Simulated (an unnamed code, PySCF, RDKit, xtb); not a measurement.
# Isomers of CH7HfNO3, a sample narrowed down, part 2 of 2

Which of a sample of isomers of CH7HfNO3 is the most stable in the gas at 298.15 K, and what are its properties? The sample is small against all isomers, and the most stable one of this formula need not be in it. One structure proposed beforehand is put among the starts (marked given), to see whether the search confirms or beats it.

xtb, the unnamed code and PySCF; isolated molecules. Earlier steps stand in the parts before.

## (10) c901 at MP2/def2-TZVPP

The input, input.yaml:

```yaml
crystal:
  periodic: [false, false, false]
  atoms:
    - {symbol: C, position_ang: [0.843057, -1.389319, 1.044842]}
    - {symbol: Hf, position_ang: [-0.613559, 0.796329, -0.692587]}
    - {symbol: N, position_ang: [0.810873, -0.555325, -0.132849]}
    - {symbol: O, position_ang: [-2.166249, -0.143217, -1.379977]}
    - {symbol: O, position_ang: [0.214349, 1.857800, -2.084188]}
    - {symbol: O, position_ang: [-1.138442, 1.764269, 0.901281]}
    - {symbol: H, position_ang: [-0.029293, -1.179678, 1.686868]}
    - {symbol: H, position_ang: [0.808516, -2.471865, 0.814328]}
    - {symbol: H, position_ang: [1.737891, -1.216498, 1.673376]}
    - {symbol: H, position_ang: [1.617513, -0.721955, -0.730927]}
    - {symbol: H, position_ang: [-2.763213, -0.830733, -1.664536]}
    - {symbol: H, position_ang: [0.389721, 2.484346, -2.781937]}
    - {symbol: H, position_ang: [-1.549905, 2.286244, 1.584690]}
basis:
  gaussian:
    orbitals: def2-TZVPP
magnetization:
  spin_polarized: false
correlation:
  method: mp2
  frozen_orbitals: {C: 1, Hf: 0, H: 0, O: 1, "N": 1}
```

Run with:

```console
$ dft run input.yaml --threads 2 --pin off --max-ram 6090MiB --events-out events.jsonl --progress --plain --runs-dir runs
```

What it wrote:

```text
Warning: RAYON_NUM_THREADS=2 ignored (pool sized by the plan → 2); use --threads N
Functional definition: HF
  name "HF"
  exchange = exact_x
  correlation = 0
1894 factors; integrals over basis functions are off by at most 1.1e-3 eV
mean field evaluation 1: about -10026.9385 eV, gradient 7.5e1 eV
mean field evaluation 2: about -10027.1169 eV, gradient 7.5e1 eV
mean field evaluation 4: about -10036.7953 eV, gradient 3.8e0 eV
mean field evaluation 8: about -10036.8795 eV, gradient 3.2e-1 eV
mean field -10036.87986673 eV, -368.8485318609 hartree, gradient 5.5e-6 eV, S^2 0.000000; 0 other end points of the search recorded, 0 dependent functions left out
5 core orbitals not correlated: weight in the atoms' cores, before any rotation towards them, 1.000 or more for the frozen orbitals, at most 0.000 for the correlated occupied ones
reference -10036.87986673 eV, -368.8485318609 hartree; 23, 23 occupied and 281, 281 virtual orbitals, 1894 factors
second order -39.27669571 eV of doubles, -0.00000000 eV of singles
Total energy: -10076.15656244 eV, -370.2919238055 hartree
```

It took 16 s on 2 threads of Intel Xeon Platinum 8259CL at 2.50GHz (Skylake/Cascade Lake), shared host; peak memory 0.92 GiB.

## (11) c393 at CCSD(T)/def2-SVP

The input, input.yaml:

```yaml
crystal:
  periodic: [false, false, false]
  atoms:
    - {symbol: C, position_ang: [0.969515, -1.533382, 0.875124]}
    - {symbol: Hf, position_ang: [-0.698913, 1.095190, -0.305412]}
    - {symbol: "N", position_ang: [1.025949, -0.318062, 0.083623]}
    - {symbol: O, position_ang: [-2.187167, -0.090881, 0.017115]}
    - {symbol: O, position_ang: [-0.382938, 1.752018, -2.091115]}
    - {symbol: O, position_ang: [0.947342, 0.837930, 0.880337]}
    - {symbol: H, position_ang: [-0.010552, -1.600997, 1.367000]}
    - {symbol: H, position_ang: [1.087745, -2.398793, 0.206123]}
    - {symbol: H, position_ang: [1.758238, -1.543369, 1.645126]}
    - {symbol: H, position_ang: [1.891005, -0.282564, -0.459399]}
    - {symbol: H, position_ang: [-2.969364, -0.633149, 0.084006]}
    - {symbol: H, position_ang: [-0.280375, 2.094199, -2.975831]}
    - {symbol: H, position_ang: [-1.150488, 2.621861, 0.673304]}
basis:
  gaussian: {orbitals: def2-SVP}
correlation: {method: ccsd_t, frozen_orbitals: {C: 1, Hf: 0, H: 0, O: 1, "N": 1}}
```

Run with:

```console
$ dft run input.yaml --threads 2 --pin off --max-ram 6090MiB --events-out events.jsonl --progress --plain --runs-dir runs
```

What it wrote, shortened:

```text
Warning: RAYON_NUM_THREADS=2 ignored (pool sized by the plan → 2); use --threads N
[... 2 set-up lines as earlier in the session ...]
[...]
1363 factors; integrals over basis functions are off by at most 1.6e-3 eV
[...]
mean field -10022.67629171 eV, -368.3265601064 hartree, gradient 2.0e-6 eV, S^2 0.000000; 0 other end points of the search recorded, 0 dependent functions left out
5 core orbitals not correlated: weight in the atoms' cores, before any rotation towards them, 1.000 or more for the frozen orbitals, at most 0.000 for the correlated occupied ones
reference -10022.67629171 eV, -368.3265601064 hartree; 23, 23 occupied and 109, 109 virtual orbitals, 1363 factors
second order -30.27708572 eV of doubles, -0.00000000 eV of singles
cycle   1  -30.21954519 eV  change    5.8e-2 eV  update   1.6e-1
[...]
cycle  10  -31.24825190 eV  change   -1.5e-5 eV  update   1.9e-5
perturbative correction -0.88931924 eV, -0.0326818792 hartree
Total energy: -10054.81386285 eV, -369.5075940620 hartree
```

Wall time 74 s (2 threads of Intel Xeon Platinum 8259CL at 2.50GHz (Skylake/Cascade Lake), shared host); peak memory 1.3 GiB.

## (12) Free energies and the winner

Energies in kcal/mol from c901; G adds the thermal terms to the CCSD(T)/def2-SVP + MP2/def2-TZVPP - MP2/def2-SVP energy. The columns left of the relaxed level are at the tight-binding geometries.

| label | SMILES | spin | GFN2-xTB | r2SCAN-D4/def2-SVP | PBE0-D4/def2-SVP | HF/def2-SVP | MP2/def2-SVP | CCSD(T)/def2-SVP + MP2/def2-TZVPP - MP2/def2-SVP | G | share at equilibrium | T1 |
| --- | --- | --- | --- | --- | --- | --- | --- | --- | --- | --- | --- |
| c901 | [CH3][NH][Hf]([OH])([OH])[OH] ‡ | singlet | 0.0 | 0.0 | 0.0 | 0.0 | 0.0 | 0.0 | 0.0 | 100.0 % | 0.016 |
| c393 | [CH3][NH]1[O][HfH]1([OH])[OH] ‡ | singlet | 9.4 | 57.8 | 62.4 | 68.4 | 66.9 | 64.8 | 64.1 | < 0.1 % | 0.016 |

‡ marks the bonded skeleton alone, with all bonds drawn single: no Lewis structure was assigned that passes a check against the bond lengths.

Lowest found: c901, `[CH3][NH][Hf]([OH])([OH])[OH]` ‡, a singlet. Bond lengths: C1–N3 1.443 Å, Hf2–N3 2.042 Å, Hf2–O4 1.941 Å, Hf2–O5 1.936 Å, Hf2–O6 1.937 Å, C1–H7 1.103 Å, C1–H8 1.107 Å, C1–H9 1.107 Å, N3–H10 1.018 Å, O4–H11 0.954 Å, O5–H12 0.954 Å, O6–H13 0.953 Å. Some angles: C1–N3–Hf2 128.4°, N3–Hf2–O4 109.6°, N3–Hf2–O5 105.2°, N3–Hf2–O6 107.1°, O4–Hf2–O5 110.7°, O4–Hf2–O6 108.5°, O5–Hf2–O6 115.7°, C1–N3–H10 111.5°, Hf2–N3–H10 120.0°, N3–C1–H7 110.3°.

```xyz
13

C     0.8431   -1.3893    1.0448
Hf   -0.6136    0.7963   -0.6926
N     0.8109   -0.5553   -0.1328
O    -2.1662   -0.1432   -1.3800
O     0.2143    1.8578   -2.0842
O    -1.1384    1.7643    0.9013
H    -0.0293   -1.1797    1.6869
H     0.8085   -2.4719    0.8143
H     1.7379   -1.2165    1.6734
H     1.6175   -0.7220   -0.7309
H    -2.7632   -0.8307   -1.6645
H     0.3897    2.4843   -2.7819
H    -1.5499    2.2862    1.5847
```

‡ marks the bonded skeleton alone, with all bonds drawn single: no Lewis structure was assigned that passes a check against the bond lengths.

## (13) Density, orbitals and dipole (PBE0/def2-SVPD)

The input, input.yaml:

```yaml
basis:
  gaussian: {orbitals: def2-SVPD}
crystal:
  periodic: [false, false, false]
  atoms:
    - {symbol: C, position_ang: [0.843057, -1.389319, 1.044842]}
    - {symbol: Hf, position_ang: [-0.613559, 0.796329, -0.692587]}
    - {symbol: N, position_ang: [0.810873, -0.555325, -0.132849]}
    - {symbol: O, position_ang: [-2.166249, -0.143217, -1.379977]}
    - {symbol: O, position_ang: [0.214349, 1.857800, -2.084188]}
    - {symbol: O, position_ang: [-1.138442, 1.764269, 0.901281]}
    - {symbol: H, position_ang: [-0.029293, -1.179678, 1.686868]}
    - {symbol: H, position_ang: [0.808516, -2.471865, 0.814328]}
    - {symbol: H, position_ang: [1.737891, -1.216498, 1.673376]}
    - {symbol: H, position_ang: [1.617513, -0.721955, -0.730927]}
    - {symbol: H, position_ang: [-2.763213, -0.830733, -1.664536]}
    - {symbol: H, position_ang: [0.389721, 2.484346, -2.781937]}
    - {symbol: H, position_ang: [-1.549905, 2.286244, 1.584690]}
output: {forces: true, orbitals: {seedname: orbitals}}
hamiltonian: {xc: pbe0}
```

Run with:

```console
$ dft run input.yaml --threads 2 --pin off --max-ram 6090MiB --events-out events.jsonl --progress --plain --runs-dir runs
```

What it wrote, shortened:

```text
Warning: RAYON_NUM_THREADS=2 ignored (pool sized by the plan → 2); use --threads N
[... 2 set-up lines as earlier in the session ...]
[...]
1693 factors; their error is unknown
[...]
mean field -10079.27306008 eV, -370.4064529814 hartree, gradient 5.1e-5 eV, S^2 0.000000; 0 other end points of the search recorded, 0 dependent functions left out
[...]
reference -10079.27310655 eV, -370.4064546891 hartree; 28, 28 occupied and 172, 172 virtual orbitals, 1693 factors
Total energy: -10079.27310655 eV, -370.4064546891 hartree
Atom 0 at     0.843057    -1.389319     1.044842 Å, force    -0.035455    -0.104109     0.195208 eV/Å
Atom 1 at    -0.613559     0.796329    -0.692587 Å, force     0.071176    -0.124298     0.010720 eV/Å
Atom 2 at     0.810873    -0.555325    -0.132849 Å, force     0.178720    -0.070531    -0.066621 eV/Å
Atom 3 at    -2.166249    -0.143217    -1.379977 Å, force    -0.227988    -0.148503    -0.102842 eV/Å
Atom 4 at     0.214349     1.857800    -2.084188 Å, force     0.096622     0.174738    -0.201048 eV/Å
Atom 5 at    -1.138442     1.764269     0.901281 Å, force    -0.091279     0.157456     0.227829 eV/Å
Atom 6 at    -0.029293    -1.179678     1.686868 Å, force     0.046228    -0.000258    -0.043584 eV/Å
Atom 7 at     0.808516    -2.471865     0.814328 Å, force     0.001062     0.078702    -0.024823 eV/Å
Atom 8 at     1.737891    -1.216498     1.673376 Å, force    -0.043394     0.013314    -0.064650 eV/Å
Atom 9 at     1.617513    -0.721955    -0.730927 Å, force    -0.089038     0.054375     0.034769 eV/Å
Atom 10 at    -2.763213    -0.830733    -1.664536 Å, force     0.066468     0.075281     0.026101 eV/Å
Atom 11 at     0.389721     2.484346    -2.781937 Å, force    -0.017871    -0.062928     0.071553 eV/Å
Atom 12 at    -1.549905     2.286244     1.584690 Å, force     0.044747    -0.043240    -0.062610 eV/Å
Dipole moment:    -0.047385     0.018370    -0.052217 e Å
```

Run time: 13 s. Hardware: 2 threads of Intel Xeon Platinum 8259CL at 2.50GHz (Skylake/Cascade Lake), shared host; peak memory 0.6 GiB.

## (14) Electronic excitations (TD-PBE0/def2-SVPD)

An in-house driver calls PySCF's response routines at TD-PBE0/def2-SVPD; it has no typed input.

What it wrote:

```text
coarse grid: 51984 points
cycle   1  E = -369.9664380282  dE = -1.236e+01  |g| = 1.380e+00  |ddm| = 8.687e+00
cycle   2  E = -369.4584472709  dE =  5.080e-01  |g| = 2.119e+00  |ddm| = 3.151e+00
cycle   3  E = -370.3889639058  dE = -9.305e-01  |g| = 2.791e-01  |ddm| = 1.847e+00
cycle   4  E = -370.4035885498  dE = -1.462e-02  |g| = 1.079e-01  |ddm| = 3.780e-01
cycle   5  E = -370.4064655686  dE = -2.877e-03  |g| = 1.085e-02  |ddm| = 1.103e-01
cycle   6  E = -370.4064866981  dE = -2.113e-05  |g| = 5.803e-03  |ddm| = 1.587e-02
cycle   7  E = -370.4064934341  dE = -6.736e-06  |g| = 1.785e-03  |ddm| = 5.839e-03
final grid: 108808 points
cycle   8  E = -370.4064811024  dE =  1.084e-06  |g| = 3.086e-03  |ddm| = 9.015e-03
cycle   9  E = -370.4064767057  dE =  4.397e-06  |g| = 5.630e-03  |ddm| = 6.599e-03
cycle  10  E = -370.4064830048  dE = -6.299e-06  |g| = 1.868e-04  |ddm| = 4.254e-03
cycle  11  E = -370.4064830126  dE = -7.725e-09  |g| = 3.660e-05  |ddm| = 2.000e-04
cycle  12  E = -370.4064830128  dE = -2.624e-10  |g| = 1.135e-05  |ddm| = 4.360e-05
converged SCF energy = -370.4064830128

Static polarisability (au): isotropic 74.258, principal 68.783 70.040 83.951

Singlet excitations
state   eV       nm        f      main configurations
  1   5.1671    239.9   0.00538   H->L 0.81, H->L+2 0.12
  2   5.5089    225.1   0.00291   H->L+1 0.32, H->L+2 0.32, H->L 0.14
  3   6.0658    204.4   0.00438   H->L+2 0.48, H->L+1 0.42
  4   6.1911    200.3   0.00226   H->L+3 0.78, H->L+1 0.08
  5   6.3119    196.4   0.00131   H->L+4 0.72, H->L+3 0.13, H->L+1 0.10
  6   6.4408    192.5   0.00788   H->L+5 0.52, H->L+6 0.42
  7   6.5828    188.3   0.03570   H->L+7 0.48, H->L+6 0.29, H->L+5 0.16
  8   6.8688    180.5   0.00422   H->L+8 0.92

Triplet excitations (Tamm-Dancoff, eV): 5.0238 5.3761 5.6133
```

The roots found:

| excited state | energy (eV) | strength |
| --- | --- | --- |
| 1 | 5.167 | 0.0054 |
| 2 | 5.509 | 0.0029 |
| 3 | 6.066 | 0.0044 |
| 4 | 6.191 | 0.0023 |
| 5 | 6.312 | 0.0013 |
| 6 | 6.441 | 0.0079 |
| 7 | 6.583 | 0.0357 |
| 8 | 6.869 | 0.0042 |

## (15) The cation at the same geometry (PBE0/def2-SVPD)

The input, input.yaml:

```yaml
crystal:
  periodic: [false, false, false]
  atoms:
    - symbol: C
      position_ang: [0.843057, -1.389319, 1.044842]
    - symbol: Hf
      position_ang: [-0.613559, 0.796329, -0.692587]
    - symbol: N
      position_ang: [0.810873, -0.555325, -0.132849]
    - symbol: O
      position_ang: [-2.166249, -0.143217, -1.379977]
    - symbol: O
      position_ang: [0.214349, 1.857800, -2.084188]
    - symbol: O
      position_ang: [-1.138442, 1.764269, 0.901281]
    - symbol: H
      position_ang: [-0.029293, -1.179678, 1.686868]
    - symbol: H
      position_ang: [0.808516, -2.471865, 0.814328]
    - symbol: H
      position_ang: [1.737891, -1.216498, 1.673376]
    - symbol: H
      position_ang: [1.617513, -0.721955, -0.730927]
    - symbol: H
      position_ang: [-2.763213, -0.830733, -1.664536]
    - symbol: H
      position_ang: [0.389721, 2.484346, -2.781937]
    - symbol: H
      position_ang: [-1.549905, 2.286244, 1.584690]
basis:
  gaussian:
    orbitals: def2-SVPD
total_charge: 1
magnetization:
  spin_polarized: true
  initial_magnetization: 1
hamiltonian:
  xc: pbe0
```

Run with:

```console
$ dft run input.yaml --threads 2 --pin off --max-ram 6090MiB --events-out events.jsonl --progress --plain --runs-dir runs
```

What it wrote:

```text
Warning: RAYON_NUM_THREADS=2 ignored (pool sized by the plan → 2); use --threads N
[... 2 set-up lines as earlier in the session ...]
  parameter a = 0.25
  parameter kappa = 0.804
  parameter beta = 0.06672455060314922
  exchange = (1 - a)*pbe_x(kappa = kappa, mu = beta*pi^2/3) + a*exact_x
  correlation = pbe_c(beta = beta)
1693 factors; their error is unknown
mean field evaluation 1: about -10042.4606 eV, gradient 8.8e1 eV
mean field evaluation 2: about -9921.2044 eV, gradient 1.9e2 eV
mean field evaluation 4: about -10070.1185 eV, gradient 1.3e1 eV
mean field evaluation 8: about -10070.8515 eV, gradient 2.5e-1 eV
mean field evaluation 16: about -10070.9346 eV, gradient 1.7e-3 eV
mean field -10070.93457583 eV, -370.1000193372 hartree, gradient 2.3e-5 eV, S^2 0.755549; 0 other end points of the search recorded, 0 dependent functions left out
reference -10070.93462140 eV, -370.1000210116 hartree; 28, 27 occupied and 172, 173 virtual orbitals, 1693 factors
Total energy: -10070.93462140 eV, -370.1000210116 hartree
```

It took 17 s on 2 threads of Intel Xeon Platinum 8259CL at 2.50GHz (Skylake/Cascade Lake), shared host; peak memory 0.74 GiB.

Difference from the parent: 8.34 eV.

## (16) The anion at the same geometry (PBE0/def2-SVPD)

Changes to input.yaml since step 15:

```diff
@@ -32,3 +32,3 @@
     orbitals: def2-SVPD
-total_charge: 1
+total_charge: -1
 magnetization:
@@ -37,2 +37,4 @@
 hamiltonian:
-  xc: pbe0
+  xc: {name: PBE0}
+scf:
+  lower_state_search: off
```

Run with:

```console
$ dft run input.yaml --threads 2 --pin off --max-ram 6090MiB --events-out events.jsonl --progress --plain --runs-dir runs
```

What it wrote, shortened:

```text
Warning: RAYON_NUM_THREADS=2 ignored (pool sized by the plan → 2); use --threads N
[... 2 set-up lines as earlier in the session ...]
[...]
1693 factors; their error is unknown
[...]
mean field -10078.38117529 eV, -370.3736768198 hartree, gradient 4.9e-6 eV, S^2 0.750282; 0 other end points of the search recorded, 0 dependent functions left out
reference -10078.38121985 eV, -370.3736784573 hartree; 29, 28 occupied and 171, 172 virtual orbitals, 1693 factors
Total energy: -10078.38121985 eV, -370.3736784573 hartree
Checks for a lower state left out: stability, starts, cluster_reference, orbital_swaps, neighbouring_geometries, increment
```

It took 19 s on 2 threads of Intel Xeon Platinum 8259CL at 2.50GHz (Skylake/Cascade Lake), shared host; peak memory 0.66 GiB.

Parent less the species with the added electron: -0.89 eV. The extra electron isn't bound at this geometry, so the number measures the basis, not the molecule.

## (17) The triplet at the same geometry (PBE0/def2-SVPD)

The input, input.yaml:

```yaml
crystal:
  periodic: [false, false, false]
  atoms:
    - {symbol: C, position_ang: [0.843057, -1.389319, 1.044842]}
    - {symbol: Hf, position_ang: [-0.613559, 0.796329, -0.692587]}
    - {symbol: N, position_ang: [0.810873, -0.555325, -0.132849]}
    - {symbol: O, position_ang: [-2.166249, -0.143217, -1.379977]}
    - {symbol: O, position_ang: [0.214349, 1.857800, -2.084188]}
    - {symbol: O, position_ang: [-1.138442, 1.764269, 0.901281]}
    - {symbol: H, position_ang: [-0.029293, -1.179678, 1.686868]}
    - {symbol: H, position_ang: [0.808516, -2.471865, 0.814328]}
    - {symbol: H, position_ang: [1.737891, -1.216498, 1.673376]}
    - {symbol: H, position_ang: [1.617513, -0.721955, -0.730927]}
    - {symbol: H, position_ang: [-2.763213, -0.830733, -1.664536]}
    - {symbol: H, position_ang: [0.389721, 2.484346, -2.781937]}
    - {symbol: H, position_ang: [-1.549905, 2.286244, 1.584690]}
basis:
  gaussian: {orbitals: def2-SVPD}
magnetization: {spin_polarized: true, initial_magnetization: 2}
hamiltonian: {xc: {name: PBE0}}
```

Run with:

```console
$ dft run input.yaml --threads 2 --pin off --max-ram 6090MiB --events-out events.jsonl --progress --plain --runs-dir runs
```

What it wrote, shortened:

```text
Warning: RAYON_NUM_THREADS=2 ignored (pool sized by the plan → 2); use --threads N
[... 7 set-up lines as earlier in the session ...]
1693 factors; their error is unknown
mean field evaluation 1: about -10055.3309 eV, gradient 7.1e1 eV
mean field evaluation 2: about -9978.6525 eV, gradient 1.5e2 eV
mean field evaluation 4: about -10073.7055 eV, gradient 8.8e0 eV
mean field evaluation 8: about -10074.1652 eV, gradient 4.2e-1 eV
mean field evaluation 16: about -10074.2576 eV, gradient 1.7e-2 eV
mean field evaluation 32: about -10074.2576 eV, gradient 1.6e-5 eV
mean field -10074.25760853 eV, -370.2221385365 hartree, gradient 1.6e-5 eV, S^2 2.004884; 7 other end points of the search recorded, 0 dependent functions left out
reference -10074.25766595 eV, -370.2221406467 hartree; 29, 27 occupied and 171, 173 virtual orbitals, 1693 factors
Total energy: -10074.25766595 eV, -370.2221406467 hartree
```

It took 38 s on 2 threads of Intel Xeon Platinum 8259CL at 2.50GHz (Skylake/Cascade Lake), shared host; peak memory 0.76 GiB.

It lies 5.02 eV above the singlet.

## (18) What came out

What follows sums up all 2 parts.

| quantity | value |
| --- | --- |
| lowest structure found | [CH3][NH][Hf]([OH])([OH])[OH] ‡, singlet |
| next finalist | [CH3][NH]1[O][HfH]1([OH])[OH] ‡, singlet, 64.1 kcal/mol higher in G |
| share at equilibrium, among the finalists | 100.0 % |
| funnel | 10 starts, 7 minima at GFN2-xTB, 6 screening runs, 3 relaxed, 2 ranked |
| dipole moment (PBE0/def2-SVPD) | 0.35 D |
| HOMO energy (PBE0/def2-SVPD) | -6.39 eV |
| LUMO energy (PBE0/def2-SVPD) | -0.12 eV |
| HOMO–LUMO gap (PBE0/def2-SVPD) | 6.27 eV |
| lowest excitation (TD-PBE0/def2-SVPD) | 5.17 eV (f = 0.005) |
| strongest of the states computed, same level | 6.58 eV (f = 0.036) |
| lowest triplet excitation, same level, Tamm-Dancoff | 5.02 eV |
| vertical ionisation energy | 8.34 eV |
| vertical electron affinity | -0.89 eV (unbound: the value depends on the basis) |
| vertical triplet less singlet | +5.02 eV |

In words: The search ends on `[CH3][NH][Hf]([OH])([OH])[OH]` ‡. The margin of 64.1 kcal/mol over the next finalist is beyond the usual error of the last level; it says nothing of structures that weren't ranked. GFN2-xTB, r2SCAN-D4/def2-SVP, PBE0-D4/def2-SVP, HF/def2-SVP and MP2/def2-SVP already put its bonding pattern lowest among the structures in one piece. Spin-orbit coupling, which matters for elements this heavy, is left out. One minimum inside the window was never screened. The structure proposed beforehand is the winner. The search is not exhaustive (a finite list of starts, one conformer a finalist), so a lower isomer can't be ruled out. Only 1 drawn pattern was tried, so whole families of isomers are missing, and the result ranks this sample alone.

‡ marks the bonded skeleton alone, with all bonds drawn single: no Lewis structure was assigned that passes a check against the bond lengths.
